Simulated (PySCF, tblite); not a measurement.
# C5H11BrSi2: geometry, infrared bands and NMR shifts

Wanted: the infrared bands and NMR shifts of C5H11BrSi2 (`BrC[SiH2][C@@H]1C=C[SiH2]C1`), by calculation.

The runs use tblite 0.8.0 and PySCF 2.14.0, with density-fitted response routines of our own; the level of theory stands in each step. All values are computed, except where a source is named. Atoms count from 0, in the outputs and in this text.

## (1) The molecule as given

19 atoms, charge 0, multiplicity 1; geometry from: force field or distance geometry start.

Bonds of the start (Å): Br0–C1 1.94, C1–Si2 1.84, Si2–C3 1.91, C3–C4 1.43, C4–C5 1.32, C5–Si6 1.86, Si6–C7 1.90, C7–C3 1.47, C1–H8 1.14, C1–H9 1.09, Si2–H10 1.48, Si2–H11 1.47, C3–H12 1.09, C4–H13 1.12, C5–H14 1.10, Si6–H15 1.48, Si6–H16 1.44, C7–H17 1.10, C7–H18 1.13.

## (2) Relaxing the molecule with GFN2-xTB

The job: settings as JSON, then the geometry in Å.

```
{"job": {"kind": "relax", "xc": "GFN2-xTB", "basis": "xTB"}, "charge": 0, "multiplicity": 1}
Br     4.258900     0.956000     0.488900
C      2.891100    -0.374700     0.135800
Si     1.301400     0.067800     0.951500
C     -0.050000    -0.003300    -0.393000
C     -0.638800     1.302300    -0.384900
C     -1.955700     1.350900    -0.436600
Si    -2.628800    -0.387200    -0.473300
C     -0.934600    -1.111700    -0.015400
H      3.222100    -1.389800     0.532000
H      2.737600    -0.451200    -0.943300
H      0.936300    -0.843500     2.062100
H      1.377000     1.439500     1.483600
H      0.477200    -0.194600    -1.333400
H     -0.035300     2.244900    -0.367700
H     -2.584200     2.256900    -0.445100
H     -3.599400    -0.605400     0.618100
H     -3.076000    -0.783700    -1.787200
H     -0.923000    -1.484200     1.022000
H     -0.785600    -1.979900    -0.721600
```

Command:

```bash
OMP_NUM_THREADS=1 python probes_run.py task.json out
```

This one command runs all jobs of the session in turn.

Log:

```text
step      E/eV     max force
  0    -647.00091    3.720
  1    -647.41418    0.937
  2    -647.48146    0.652
  3    -647.54366    0.578
  4    -647.59111    0.552
  5    -647.62687    0.468
  6    -647.64801    0.313
  7    -647.66454    0.274
  8    -647.68156    0.334
  9    -647.69903    0.449
 10    -647.71489    0.430
 11    -647.72569    0.269
 12    -647.73302    0.174
 13    -647.73931    0.177
 14    -647.74405    0.176
 15    -647.74734    0.148
 16    -647.74991    0.104
 17    -647.75228    0.104
 18    -647.75420    0.097
 19    -647.75548    0.070
 20    -647.75644    0.091
 21    -647.75740    0.098
 22    -647.75844    0.099
 23    -647.75941    0.085
 24    -647.76017    0.068
 25    -647.76080    0.057
 26    -647.76135    0.062
 27    -647.76176    0.051
 28    -647.76205    0.036
 29    -647.76233    0.040
 30    -647.76266    0.056
 31    -647.76303    0.066
 32    -647.76336    0.048
 33    -647.76363    0.042
 34    -647.76392    0.047
 35    -647.76426    0.057
 36    -647.76460    0.060
 37    -647.76488    0.038
 38    -647.76513    0.047
 39    -647.76542    0.050
 40    -647.76573    0.060
 41    -647.76597    0.049
 42    -647.76616    0.035
 43    -647.76639    0.051
 44    -647.76674    0.063
 45    -647.76722    0.075
 46    -647.76771    0.060
 47    -647.76814    0.052
 48    -647.76861    0.058
 49    -647.76926    0.082
 50    -647.77015    0.098
 51    -647.77108    0.072
 52    -647.77203    0.076
 53    -647.77343    0.091
 54    -647.77620    0.205
 55    -647.78055    0.312
 56    -647.78075    0.407
 57    -647.78270    0.467
 58    -647.79240    0.161
 59    -647.79651    0.118
 60    -647.80038    0.164
 61    -647.80417    0.251
 62    -647.81062    0.250
 63    -647.82218    0.212
 64    -647.82897    0.260
 65    -647.82647    0.325
 66    -647.83425    0.137
 67    -647.83599    0.144
 68    -647.84251    0.161
 69    -647.84523    0.119
 70    -647.84806    0.171
 71    -647.85015    0.114
 72    -647.85190    0.130
 73    -647.85450    0.146
 74    -647.85628    0.101
 75    -647.85758    0.069
 76    -647.85829    0.055
 77    -647.85886    0.063
 78    -647.85940    0.055
 79    -647.85989    0.047
 80    -647.86031    0.044
 81    -647.86069    0.041
 82    -647.86105    0.038
 83    -647.86135    0.043
 84    -647.86162    0.039
 85    -647.86189    0.040
 86    -647.86227    0.042
 87    -647.86276    0.042
 88    -647.86323    0.058
 89    -647.86371    0.066
 90    -647.86425    0.065
 91    -647.86501    0.060
 92    -647.86600    0.067
 93    -647.86702    0.084
 94    -647.86757    0.077
 95    -647.86848    0.053
 96    -647.86908    0.058
 97    -647.87047    0.075
 98    -647.87188    0.098
 99    -647.87412    0.129
100    -647.87624    0.103
101    -647.87831    0.089
102    -647.87961    0.074
103    -647.88063    0.089
104    -647.88210    0.084
105    -647.88414    0.102
106    -647.88649    0.120
107    -647.88878    0.146
108    -647.89167    0.132
109    -647.89406    0.091
110    -647.89587    0.079
111    -647.89754    0.112
112    -647.89943    0.121
113    -647.90168    0.112
114    -647.90339    0.062
115    -647.90439    0.065
116    -647.90521    0.052
117    -647.90606    0.079
118    -647.90691    0.062
119    -647.90802    0.089
120    -647.90934    0.073
121    -647.91080    0.071
122    -647.91195    0.073
123    -647.91331    0.096
124    -647.91513    0.108
125    -647.91666    0.083
126    -647.91758    0.085
127    -647.91827    0.065
128    -647.91898    0.075
129    -647.92008    0.066
130    -647.92119    0.074
131    -647.92227    0.086
132    -647.92332    0.075
133    -647.92428    0.054
134    -647.92510    0.069
135    -647.92613    0.071
136    -647.92731    0.071
137    -647.92859    0.056
138    -647.92924    0.052
139    -647.92985    0.045
140    -647.93058    0.056
141    -647.93139    0.063
142    -647.93200    0.072
143    -647.93245    0.056
144    -647.93285    0.055
145    -647.93327    0.044
146    -647.93365    0.047
147    -647.93394    0.040
148    -647.93414    0.034
149    -647.93430    0.024
150    -647.93450    0.030
151    -647.93470    0.035
152    -647.93491    0.031
153    -647.93513    0.036
154    -647.93536    0.032
155    -647.93558    0.029
156    -647.93580    0.031
157    -647.93603    0.034
158    -647.93624    0.038
159    -647.93642    0.034
160    -647.93658    0.036
161    -647.93677    0.026
162    -647.93693    0.034
163    -647.93706    0.035
164    -647.93714    0.032
165    -647.93720    0.019
166    -647.93726    0.023
167    -647.93734    0.020
168    -647.93743    0.022
169    -647.93753    0.026
170    -647.93765    0.027
171    -647.93779    0.031
172    -647.93799    0.036
173    -647.93827    0.052
174    -647.93866    0.059
175    -647.93917    0.060
176    -647.93977    0.057
177    -647.94042    0.086
178    -647.94104    0.076
179    -647.94197    0.064
180    -647.94303    0.092
181    -647.94366    0.061
182    -647.94407    0.032
183    -647.94443    0.052
184    -647.94464    0.054
185    -647.94503    0.047
186    -647.94530    0.033
187    -647.94556    0.029
188    -647.94579    0.048
189    -647.94596    0.035
190    -647.94610    0.034
191    -647.94623    0.026
192    -647.94644    0.031
193    -647.94655    0.028
194    -647.94665    0.024
195    -647.94671    0.021
196    -647.94676    0.018
197    -647.94680    0.017
198    -647.94683    0.008
```

The steps of the relaxation: (not every step is listed)

| step | energy from step 0 (eV) | largest force (eV/Å) |
| --- | --- | --- |
| 0 | 0.0000 | 3.7199 |
| 1 | -0.4133 | 0.9366 |
| 2 | -0.4805 | 0.6517 |
| 3 | -0.5428 | 0.5781 |
| 4 | -0.5902 | 0.5517 |
| 5 | -0.6260 | 0.4685 |
| 6 | -0.6471 | 0.3133 |
| 7 | -0.6636 | 0.2736 |
| 8 | -0.6807 | 0.3343 |
| 26 | -0.7604 | 0.0622 |
| 44 | -0.7658 | 0.0630 |
| 62 | -0.8097 | 0.2505 |
| 80 | -0.8594 | 0.0441 |
| 98 | -0.8710 | 0.0979 |
| 116 | -0.9043 | 0.0522 |
| 134 | -0.9242 | 0.0691 |
| 152 | -0.9340 | 0.0314 |
| 170 | -0.9367 | 0.0275 |
| 188 | -0.9449 | 0.0476 |
| 193 | -0.9456 | 0.0280 |
| 194 | -0.9457 | 0.0235 |
| 195 | -0.9458 | 0.0209 |
| 196 | -0.9459 | 0.0177 |
| 197 | -0.9459 | 0.0171 |
| 198 | -0.9459 | 0.0083 |

Distances of close pairs at the start and the end, largest changes first:

| bond | before (Å) | after (Å) | change (Å) |
| --- | --- | --- | --- |
| C3–C7 | 1.468 | 1.539 | +0.072 |
| C1–Si2 | 1.841 | 1.910 | +0.069 |
| C3–C4 | 1.432 | 1.488 | +0.056 |
| C1–H8 | 1.139 | 1.087 | -0.052 |
| C7–H18 | 1.129 | 1.091 | -0.038 |
| C4–H13 | 1.119 | 1.082 | -0.037 |
| C5–H14 | 1.103 | 1.078 | -0.025 |
| Si6–H16 | 1.443 | 1.466 | +0.022 |

The final coordinates are the input of the step that follows.

## (3) Infrared spectrum with GFN2-xTB

The job: settings as JSON, then the geometry in Å.

```
{"job": {"kind": "ir", "xc": "GFN2-xTB", "basis": "xTB"}, "charge": 0, "multiplicity": 1}
Br     3.884831    -0.508772     2.048777
C      2.683976    -0.724612     0.527282
Si     1.263151     0.535881     0.729451
C      0.055861     0.355360    -0.738382
C     -0.927376     1.468632    -0.642109
C     -2.172189     1.199392    -0.256486
Si    -2.415812    -0.635644     0.015587
C     -0.689349    -0.991109    -0.717635
H      2.361839    -1.762276     0.546243
H      3.291071    -0.562475    -0.359719
H      0.586299     0.243650     1.995163
H      1.871836     1.870133     0.750728
H      0.629202     0.463522    -1.666819
H     -0.571037     2.467310    -0.859613
H     -2.909215     1.976949    -0.138337
H     -2.531049    -1.024450     1.426703
H     -3.498262    -1.246920    -0.761251
H     -0.136372    -1.752028    -0.168633
H     -0.787209    -1.363292    -1.738414
```

Log:

```text
mode    cm-1     km/mol
  1      33.1      2.13
  2      50.3      4.17
  3      61.5      0.96
  4      82.6      2.59
  5     136.9      0.18
  6     183.5      1.22
  7     256.4      0.96
  8     352.0      2.09
  9     420.6      2.95
 10     468.3     47.94
 11     487.6     45.87
 12     506.7      9.92
 13     576.3     35.91
 14     583.5     19.91
 15     627.6    113.77
 16     645.3     57.40
 17     674.6     16.66
 18     722.8    107.52
 19     726.3    102.74
 20     731.8     17.43
 21     744.8    384.64
 22     761.4    159.99
 23     768.8     36.72
 24     797.0    122.72
 25     805.7    131.29
 26     830.3     92.69
 27     917.2      0.30
 28     972.5     58.54
 29    1066.7     19.97
 30    1078.9      5.10
 31    1098.0     26.86
 32    1137.3      2.16
 33    1171.6      6.57
 34    1186.2     38.76
 35    1207.7     11.02
 36    1274.4      1.06
 37    1311.7      5.43
 38    1426.9     16.47
 39    1491.1      2.12
 40    1629.8     80.86
 41    2213.9    357.76
 42    2239.2    328.38
 43    2255.1    284.21
 44    2274.8    182.15
 45    2892.0     48.00
 46    2971.8     55.40
 47    2996.1     26.54
 48    3007.6      5.37
 49    3011.4      9.44
 50    3040.1     59.50
 51    3090.1     51.29
```

The strongest bands and the atoms that carry them (share of the mass-weighted mode):

| cm⁻¹ | km/mol | atoms |
| --- | --- | --- |
| 745 | 384.6 | Si2 29 %, C1 26 % |
| 761 | 160.0 | H10 39 %, H11 35 % |
| 797 | 122.7 | H16 27 %, H15 19 % |
| 806 | 131.3 | H15 20 %, H16 13 %, C3 11 % |
| 2214 | 357.8 | H15 86 % |
| 2239 | 328.4 | H16 87 %, H15 10 % |
| 2255 | 284.2 | H11 90 % |
| 2275 | 182.2 | H10 91 % |

## (4) NMR shieldings: PBE0/pcSseg-1

The job, as its differences from that of step 3:

```diff
@@ -1,2 +1,2 @@
-{"job": {"kind": "ir", "xc": "GFN2-xTB", "basis": "xTB"}, "charge": 0, "multiplicity": 1}
+{"job": {"kind": "nmr", "xc": "PBE0", "basis": "pcSseg-1"}, "charge": 0, "multiplicity": 1}
 Br     3.884831    -0.508772     2.048777
```

Method: GIAO PBE0/pcSseg-1 NMR shielding, non-relativistic, gas phase.

Log:

```text
coarse grid: 73248 points
cycle   1  E = -3349.1177688745  dE = -4.750e-01  |g| = 7.961e-01  |ddm| = 4.039e+00
cycle   2  E = -3349.0982185629  dE =  1.955e-02  |g| = 6.113e-01  |ddm| = 8.991e-01
cycle   3  E = -3349.1652071903  dE = -6.699e-02  |g| = 1.934e-01  |ddm| = 7.156e-01
cycle   4  E = -3349.1749248814  dE = -9.718e-03  |g| = 3.613e-02  |ddm| = 2.100e-01
cycle   5  E = -3349.1751003634  dE = -1.755e-04  |g| = 1.617e-02  |ddm| = 3.806e-02
cycle   6  E = -3349.1751688731  dE = -6.851e-05  |g| = 2.954e-03  |ddm| = 1.727e-02
cycle   7  E = -3349.1751707219  dE = -1.849e-06  |g| = 1.025e-03  |ddm| = 3.833e-03
final grid: 152064 points
cycle   8  E = -3349.1751903524  dE =  6.878e-08  |g| = 1.340e-03  |ddm| = 3.350e-03
cycle   9  E = -3349.1751899478  dE =  4.046e-07  |g| = 1.827e-03  |ddm| = 3.074e-03
cycle  10  E = -3349.1751907955  dE = -8.477e-07  |g| = 2.170e-04  |ddm| = 1.820e-03
cycle  11  E = -3349.1751908075  dE = -1.200e-08  |g| = 1.637e-05  |ddm| = 2.010e-04
cycle  12  E = -3349.1751908075  dE = -5.275e-11  |g| = 8.281e-06  |ddm| = 2.912e-05
converged SCF energy = -3349.1751908075

GIAO shielding tensors (ppm)
atom      isotropic    diamagn.    paramagn.     s11        s22        s33       span
  0 Br    2462.663    3120.000    -657.337   2128.239   2192.517   3067.233    938.994
  1 C      166.311     252.112     -85.801    147.026    153.189    198.719     51.693
  2 Si     382.232     880.304    -498.072    351.472    362.662    432.562     81.089
  3 C      148.068     253.354    -105.286    130.250    143.183    170.770     40.520
  4 C       23.024     256.680    -233.656    -93.739     24.068    138.743    232.482
  5 C       59.448     259.130    -199.682    -46.482     58.266    166.562    213.044
  6 Si     380.338     880.318    -499.980    320.677    381.806    438.530    117.853
  7 C      177.732     251.164     -73.432    161.475    172.016    199.706     38.231
  8 H       28.899      30.725      -1.825     21.408     28.585     36.706     15.298
  9 H       29.057      29.812      -0.756     21.606     28.946     36.617     15.011
 10 H       27.992      29.779      -1.787     23.658     29.142     31.177      7.519
 11 H       27.565      29.848      -2.283     22.794     27.986     31.915      9.121
 12 H       29.229      33.502      -4.274     26.184     27.016     34.485      8.301
 13 H       24.611      31.898      -7.287     22.819     24.030     26.982      4.163
 14 H       25.740      29.705      -3.965     24.579     24.989     27.651      3.071
 15 H       26.935      28.861      -1.926     23.458     25.198     32.148      8.690
 16 H       27.005      28.621      -1.616     23.550     24.304     33.162      9.611
 17 H       30.843      32.861      -2.019     24.822     31.189     36.516     11.694
 18 H       30.416      31.252      -0.836     24.482     27.827     38.940     14.458
```

Wall time 1.9 min (1 thread of AMD EPYC, shared host); peak memory 1 GiB.

Shifts follow as δ = σ(reference) − σ, with reference shieldings (ppm) from runs at the same level and on the same kind of geometry: 1H TMS 31.72, 13C TMS 186.9, 29Si TMS 349.2, 79Br HBr 2622. The references are single molecules in the gas phase.

| atoms | environment | σ (ppm) | δ (ppm) | δ scaled to CDCl3 |
| --- | --- | --- | --- | --- |
| C4 | alkene CH | 23.0 | 163.9 | 158.1 |
| C5 | alkene CH | 59.4 | 127.5 | 122.5 |
| C3 | allylic sp3 CH bonded to Si | 148.1 | 38.9 | 36.0 |
| C1 | sp3 CH2 bonded to Br and Si | 166.3 | 20.6 | 3.4 |
| C7 | sp3 CH2 bonded to Si | 177.7 | 9.2 | 7.1 |
| H13 | hydrogen on an alkene CH | 24.61 | 7.11 | 6.81 |
| H14 | hydrogen on an alkene CH | 25.74 | 5.98 | 5.74 |
| H15 | hydrogen on a silicon bonded to 2 C, in a 5-membered ring | 26.93 | 4.78 | – |
| H16 | hydrogen on a silicon bonded to 2 C, in a 5-membered ring | 27.01 | 4.71 | – |
| H11 | hydrogen on a silicon bonded to 2 C | 27.57 | 4.15 | – |
| H10 | hydrogen on a silicon bonded to 2 C | 27.99 | 3.72 | – |
| H8 | hydrogen on an sp3 CH2 bonded to Br and Si | 28.90 | 2.82 | 2.76 |
| H9 | hydrogen on an sp3 CH2 bonded to Br and Si | 29.06 | 2.66 | 2.61 |
| H12 | hydrogen on an allylic sp3 CH bonded to Si | 29.23 | 2.49 | 2.45 |
| H18 | hydrogen on an sp3 CH2 bonded to Si | 30.42 | 1.30 | 1.33 |
| H17 | hydrogen on an sp3 CH2 bonded to Si | 30.84 | 0.87 | 0.93 |
| Br0 | bromine bonded to C | 2463 | 159 | – |
| Si6 | silicon bonded to 2 C, 2 H, in a 5-membered ring | 380.3 | -31.2 | – |
| Si2 | silicon bonded to 2 C, 2 H | 382.2 | -33.1 | – |

The scaled column applies a straight-line fit of computed shieldings to shifts measured in CDCl3, with any fitted terms for Cl, Br or S neighbours (root-mean-square error 0.16 ppm for H, 1.9 ppm for C).

The run also stored atomic charges by several schemes (e):

| atoms | Mulliken | IAO | Hirshfeld | ESP fit |
| --- | --- | --- | --- | --- |
| Br0 | -0.19 | -0.06 | -0.05 | -0.07 |
| C1 | -0.50 | -0.58 | -0.14 | -0.68 |
| Si2 | 0.71 | 0.77 | 0.33 | 0.39 |
| C3 | -0.51 | -0.38 | -0.11 | 0.15 |
| C4 | -0.12 | -0.11 | -0.03 | -0.18 |
| C5 | -0.37 | -0.46 | -0.16 | -0.42 |
| Si6 | 0.69 | 0.74 | 0.33 | 0.55 |
| C7 | -0.48 | -0.54 | -0.16 | -0.45 |

Mayer bond orders: Br0–C1 0.99, C1–Si2 0.82, Si2–C3 0.83, C3–C4 1.04, C4–C5 1.87, C5–Si6 0.92, Si6–C7 0.90, C7–C3 1.00.

Ring of atoms C3, C4, C5, Si6, C7: NICS(0) -2.8, NICS(1) -3.4, NICS(1)zz -3.5 ppm (means of both faces).

## (5) Summary of results

| quantity | value |
| --- | --- |
| strongest single infrared mode (GFN2-xTB) | 745 cm⁻¹, 385 km/mol |
| zero-point energy (GFN2-xTB) | 85.8 kcal/mol |
| 13C shifts against TMS (PBE0/pcSseg-1) | 163.9, 127.5, 38.9, 20.6, 9.2 ppm |
| 1H shifts against TMS (PBE0/pcSseg-1) | 7.11, 5.98, 4.78, 4.71, 4.15, 3.72, 2.82, 2.66, 2.49, 1.30, 0.87 ppm |
| 79Br shifts against HBr (PBE0/pcSseg-1) | 159 ppm |
| 29Si shifts against TMS (PBE0/pcSseg-1) | -31.2, -33.1 ppm |

What this shows: Over 198 steps the energy fell by 0.946 eV; of the close pairs, C3–C7 changed most, 1.468 to 1.539 Å. No mode is imaginary among the 51: a minimum at this level. The strongest single mode, at 745 cm⁻¹, is spread over many atoms; the largest shares are those of Si2, C1. GFN2-xTB is a fitted tight-binding method: band positions and strengths are rough. Its intensities can rank the bands wrongly. C1 stands next to heavy halogen, whose spin-orbit shielding this run leaves out, so the computed shift lies too far downfield, most of all for carbon beside Br or I. At PBE0/pcSseg-1: The widest tensor belongs to Br0: span 939 ppm, with a paramagnetic part of -657 ppm. Spin-orbit coupling is left out, which matters for shieldings and couplings at and beside the heavy atoms.
